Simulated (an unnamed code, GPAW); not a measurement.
# Ba2ZnO3 with GLLB-SC from a Python script

These are simulated results from GPAW 26.7.0, not measurements. The cell was built from a prototype and was relaxed with r2SCAN in plane waves (unnamed code). It may be hypothetical. All runs are without spin polarisation.

Space group Immm (No. 71), orthorhombic; a = 3.458 Å, b = 5.324 Å, c = 11.082 Å in the conventional setting, 17.00 Å³ an atom. Ba has 6 O at 2.51–2.89 Å; O has 2 Zn at 2.23 Å and 4 Ba at 2.69–2.89 Å; Zn has 6 O at 2.23–2.66 Å; O has 4 Ba at 2.51 Å and 2 Zn at 2.66 Å.

GLLB-SC is a model potential. Its fundamental gap is the Kohn-Sham gap plus a derivative discontinuity, which the script evaluates at the band edges among the listed k points. Its total energy isn't variational and serves nothing here.

The script, run.py:

```python
import json
from ase import Atoms
from gpaw import GPAW, PW, FermiDirac

atoms = Atoms(['Ba', 'O', 'Ba', 'O', 'Zn', 'O'],
              cell=[[-1.72902019, 2.66177437, 5.54114997], [1.72902019, -2.66177437, 5.54114997], [1.72902019, 2.66177437, -5.54114997]],
              scaled_positions=[[0.336172859, 0.336172859, 0.0], [0.872229828, 0.372229828, 0.5], [0.663827141, 0.663827141, 0.0], [0.127770172, 0.627770172, 0.5], [0.0, 0.0, 0.0], [0.5, 0.0, 0.5]],
              pbc=True)
calc = GPAW(mode=PW(400), xc='GLLBSC', kpts={'size': (6, 6, 6), 'gamma': True},
            occupations=FermiDirac(0.02), maxiter=100, legacy_gpaw=True, txt='gpaw.txt')
atoms.calc = calc
res = {'energy': atoms.get_potential_energy(force_consistent=True)}
res['electrons'] = calc.get_number_of_electrons()
res['k'] = calc.get_ibz_k_points().tolist()
res['levels'] = [calc.get_eigenvalues(kpt=i).tolist() for i in range(len(res['k']))]
points = [[0.0, 0.0, 0.0], [0.5, 0.5, -0.5], [0.274341, 0.725659, -0.274341], [-0.274341, 0.274341, 0.274341], [0.307688, -0.307688, 0.307688], [0.692312, 0.307688, -0.307688], [0.0, 0.5, 0.0], [0.25, 0.25, 0.25], [0.5, 0.0, 0.0], [0.166667, -0.166667, -0.359375]]
bands = calc.fixed_density(kpts=points, symmetry='off', nbands=round(res['electrons']) // 2 + 6, convergence={'bands': -2}, txt='bands.txt')
res['points'] = [bands.get_eigenvalues(kpt=i).tolist() for i in range(len(points))]
homo, lumo = bands.get_homo_lumo()
potential = calc.hamiltonian.xc.response.calculate_discontinuity_potential(homo, lumo)
res['discontinuity'] = bands.hamiltonian.xc.response.calculate_discontinuity(potential)
json.dump(res, open('results.json', 'w'))
print('free energy (eV):', round(res['energy'], 5))
```

Command: `python run.py`.

The log gpaw.txt, trimmed of paths, versions and times, then the last line on the terminal. An iter line gives the energy in eV and the logarithms of the changes of orbitals (plane waves alone) and density (c: converged):

```
___ ___ ___ _ _ _
 |   |   |_  | | | |

 | | | | | . | | | |

 |__ |  _|___|_____|  26.7.0
 |___|_|

Input parameters:
  kpts: {gamma: True,
         size: (6, 6, 6)}
  maxiter: 100
  mode: {ecut: 400.0,
         name: pw}
  occupations: {fixmagmom: False,
                name: fermi-dirac,
                width: 0.02}
  xc: GLLBSC

System changes: positions, numbers, cell, pbc, initial_charges, initial_magmoms

Initialize ...

species:
  Ba:
    name:    Barium
    Z:       56.0
    valence: 10
    core:    46
    charge:  0.0  # [|e|]
    compensation charges:
      type: gauss
      rc: 0.37  # [Å]
      lmax: 2
    cutoffs:
      filter: 2.06  # [Å]
      core: 2.33  # [Å]
    projectors
    | kind |    occ | energy [eV] | rcut [Å] |

    |------|--------|-------------|----------|

    |   5s |  2.000 |     -33.195 |    1.164 |

    |   6s |  2.000 |      -4.543 |    1.164 |

    |   5p |  6.000 |     -18.426 |    1.164 |

    |    p |        |       0.000 |    1.164 |

    |    d |        |       0.000 |    1.164 |

    |    d |        |      27.211 |    1.164 |

    Using partial waves for Ba as LCAO basis

  O:
    name:    Oxygen
    Z:       8.0
    valence: 6
    core:    2
    charge:  0.0  # [|e|]
    compensation charges:
      type: gauss
      rc: 0.21  # [Å]
      lmax: 2
    cutoffs:
      filter: 1.17  # [Å]
      core: 0.83  # [Å]
    projectors
    | kind |    occ | energy [eV] | rcut [Å] |

    |------|--------|-------------|----------|

    |   2s |  2.000 |     -28.986 |    0.688 |

    |   2p |  4.000 |     -13.358 |    0.598 |

    |    s |        |      -1.774 |    0.688 |

    |    p |        |      13.853 |    0.598 |

    |    d |        |       0.000 |    0.619 |

    Using partial waves for O as LCAO basis

  Zn:
    name:    Zinc
    Z:       30.0
    valence: 12
    core:    18
    charge:  0.0  # [|e|]
    compensation charges:
      type: gauss
      rc: 0.37  # [Å]
      lmax: 2
    cutoffs:
      filter: 2.14  # [Å]
      core: 2.23  # [Å]
    projectors
    | kind |    occ | energy [eV] | rcut [Å] |

    |------|--------|-------------|----------|

    |   4s |  2.000 |      -8.797 |    1.286 |

    |   4p |  0.000 |      -3.452 |    1.270 |

    |   3d | 10.000 |     -13.837 |    1.180 |

    |    s |        |      18.415 |    1.286 |

    |    p |        |      23.759 |    1.270 |

    |    d |        |      13.374 |    1.180 |

    Using partial waves for Zn as LCAO basis

Reference energy: -497304.536959  # eV

Spin-paired calculation

Convergence criteria:
 Maximum [total energy] change in last 3 cyles: 0.0005 eV / valence electron
 Maximum integral of absolute [dens]ity change: 0.0001 electrons / valence electron
 Maximum integral of absolute [eigenst]ate change: 4e-08 eV^2 / valence electron
 Maximum number of scf [iter]ations: 100
 (Square brackets indicate name in SCF output, whereas a 'c' in
 the SCF output indicates the quantity has converged.)

Symmetries present (total): 8

  ( 1  1  1)  ( 1  0  0)  ( 0  1  0)  ( 0  0  1)  ( 0  0 -1)  ( 0 -1  0)
  ( 0  0 -1)  ( 0  1  0)  ( 1  0  0)  (-1 -1 -1)  ( 1  1  1)  (-1  0  0)
  ( 0 -1  0)  ( 0  0  1)  (-1 -1 -1)  ( 1  0  0)  (-1  0  0)  ( 1  1  1)
[... 5 lines left out ...]
216 k-points: 6 x 6 x 6 Monkhorst-Pack grid + [1/12,1/12,1/12]
46 k-points in the irreducible part of the Brillouin zone
       k-points in crystal coordinates                weights
   0:     0.00000000    0.00000000    0.00000000          1/216
   1:     0.16666667   -0.16666667   -0.16666667          2/216
   2:     0.16666667   -0.16666667    0.00000000          4/216
   3:     0.16666667   -0.16666667    0.16666667          2/216
   4:     0.16666667    0.00000000   -0.16666667          4/216
   5:     0.16666667    0.00000000    0.00000000          4/216
   6:     0.16666667    0.16666667   -0.16666667          2/216
   7:     0.33333333   -0.33333333   -0.33333333          2/216
   8:     0.33333333   -0.33333333   -0.16666667          4/216
   9:     0.33333333   -0.33333333    0.00000000          4/216
          ...
  45:     0.50000000    0.50000000    0.50000000          1/216

Wave functions: Plane wave expansion
  Cutoff energy: 400.000 eV
  Number of coefficients (min, max): 1824, 1872
  Pulay-stress correction: 0.000000 eV/Ang^3 (de/decut=0.000000)
  Using FFTW library
  ScaLapack parameters: grid=1x1, blocksize=None
  Wavefunction extrapolation:
    Improved wavefunction reuse through dual PAW basis

Occupation numbers: Fermi-Dirac:
  width: 0.0200  # eV

Eigensolver
   Davidson(niter=2)

Densities:
  Coarse grid: 30*30*30 grid
  Fine grid: 60*60*60 grid
  Total Charge: 0.000000

Density mixing:
  Method: separate
  Backend: msr1
  Linear mixing parameter: 0.05
  old densities: 10
  Width of damping distribution: 1.1
  Damping of long wavelength oscillations: 20

Hamiltonian:
  XC and Coulomb potentials evaluated on a 60*60*60 grid
  Using the GLLBSC Exchange-Correlation functional
  External potential:
    NoExternalPotential

XC parameters: GLLBSC functional being used consists of
  -----------------------------------------------------------------------
  | Weight | Module     | Description                                   |

  -----------------------------------------------------------------------
  |  1.000 | SCREENING  | GGA_X_PBE_SOL with 2 nearest neighbor stencil |

  |  1.000 | RESPONSE   | eps=0.0500 eV                                 |

  |  1.000 | XC         | GGA_C_PBE_SOL with 2 nearest neighbor stencil |

  -----------------------------------------------------------------------

Total number of cores used: 1

Number of atoms: 6
Number of atomic orbitals: 31
Number of bands in calculation: 31
Number of valence electrons: 50
Bands to converge: occupied

... initialized

Initializing position-dependent things.

Density initialized from atomic densities
Creating initial wave functions:
  31 bands from LCAO basis set
Positions:
   0 Ba    -0.000000    0.000000    3.725568    ( 0.0000,  0.0000,  0.0000)
   1 O     -0.000000    2.661774    4.125163    ( 0.0000,  0.0000,  0.0000)
   2 Ba     0.000000    0.000000    7.356731    ( 0.0000,  0.0000,  0.0000)
   3 O      1.729020    0.000000    1.415987    ( 0.0000,  0.0000,  0.0000)
   4 Zn     0.000000    0.000000    0.000000    ( 0.0000,  0.0000,  0.0000)
   5 O      0.000000    2.661774    0.000000    ( 0.0000,  0.0000,  0.0000)

Unit cell:
           periodic     x           y           z      points  spacing
  1. axis:    yes   -1.729020    2.661774    5.541150    30     0.1600
  2. axis:    yes    1.729020   -2.661774    5.541150    30     0.1100
  3. axis:    yes    1.729020    2.661774   -5.541150    30     0.0967

  Lengths:   6.385836   6.385836   6.385836
  Angles:  148.581169 130.731435  59.609300

Effective grid spacing dv^(1/3) = 0.1557

iter:   1   -40.681460
iter:   2   -34.434511   -0.70  -0.89
iter:   3   -28.768878   -0.95  -0.95
iter:   4   -27.048194   -0.93  -1.24
iter:   5   -28.920763   -1.43  -1.41
iter:   6   -26.851080   -1.80  -1.46
iter:   7   -26.394913   -2.23  -2.04
iter:   8   -26.681075   -2.94  -2.07
iter:   9   -26.743716   -3.34  -2.60
iter:  10   -26.666380   -3.78  -2.70
iter:  11   -26.677016   -3.94  -3.19
iter:  12   -26.677944c  -4.53  -3.69
iter:  13   -26.680748c  -4.71  -3.60
iter:  14   -26.682099c  -5.41  -4.30c
iter:  15   -26.681329c  -5.57  -4.22c
iter:  16   -26.681008c  -6.21  -4.82c
iter:  17   -26.681185c  -6.15  -4.75c
iter:  18   -26.681011c  -7.08  -4.94c
iter:  19   -26.680979c  -6.81  -4.86c
iter:  20   -26.680598c  -7.36  -5.25c
iter:  21   -26.680844c  -7.77c -5.17c

Converged after 21 iterations.

Energy contributions relative to reference atoms: (reference = -497304.536959)

Kinetic:        +40.811260
Potential:      -19.487083
External:        +0.000000
XC:             -47.023025
Entropy (-ST):   -0.000000
Local:           -0.981996
SIC:             +0.000000
--------------------------
Free energy:    -26.680844
Extrapolated:   -26.680844

GLLBSC response reference energy: 5.19540 eV (from HOMO)

Showing only first 2 kpts
 Kpt  Band  Eigenvalues  Occupancy
  0    23      4.98019    2.00000
  0    24      4.98595    2.00000
  0    25      7.93358    0.00000
  0    26      9.86225    0.00000

  1    23      4.84328    2.00000
  1    24      4.93395    2.00000
  1    25      9.85264    0.00000
  1    26     10.08222    0.00000

Fermi level: 5.97422

Gap: 2.738 eV
Transition (v -> c):
  (s=0, k=8, n=24, [0.33, -0.33, -0.17]) -> (s=0, k=0, n=25, [0.00, 0.00, 0.00])
Direct/indirect transitions are different
Direct gap: 2.948 eV
Transition at: (s=0, k=0, n=24, [0.00, 0.00, 0.00])

free energy (eV): -26.68084
```

The gap in the log is over the mesh alone; results.json adds the listed points. GLLB-SC gives a gap of 3.91 eV (2.733 eV Kohn-Sham over the listed points plus 1.178 eV discontinuity). On the same cell, plane-wave PBE (unnamed code, 8×8×8 k points and the special points) gives a gap of 2.01 eV and r2SCAN a gap of 2.38 eV; on shared hosts these took about 24 and 62 core-seconds on the 6-atom cell. Spin-orbit coupling, left out in all these runs, can cut or reorder the gap by tenths of an eV, up to about 1 eV with Pb or Bi.

The runs are scalar-relativistic, without spin-orbit coupling.
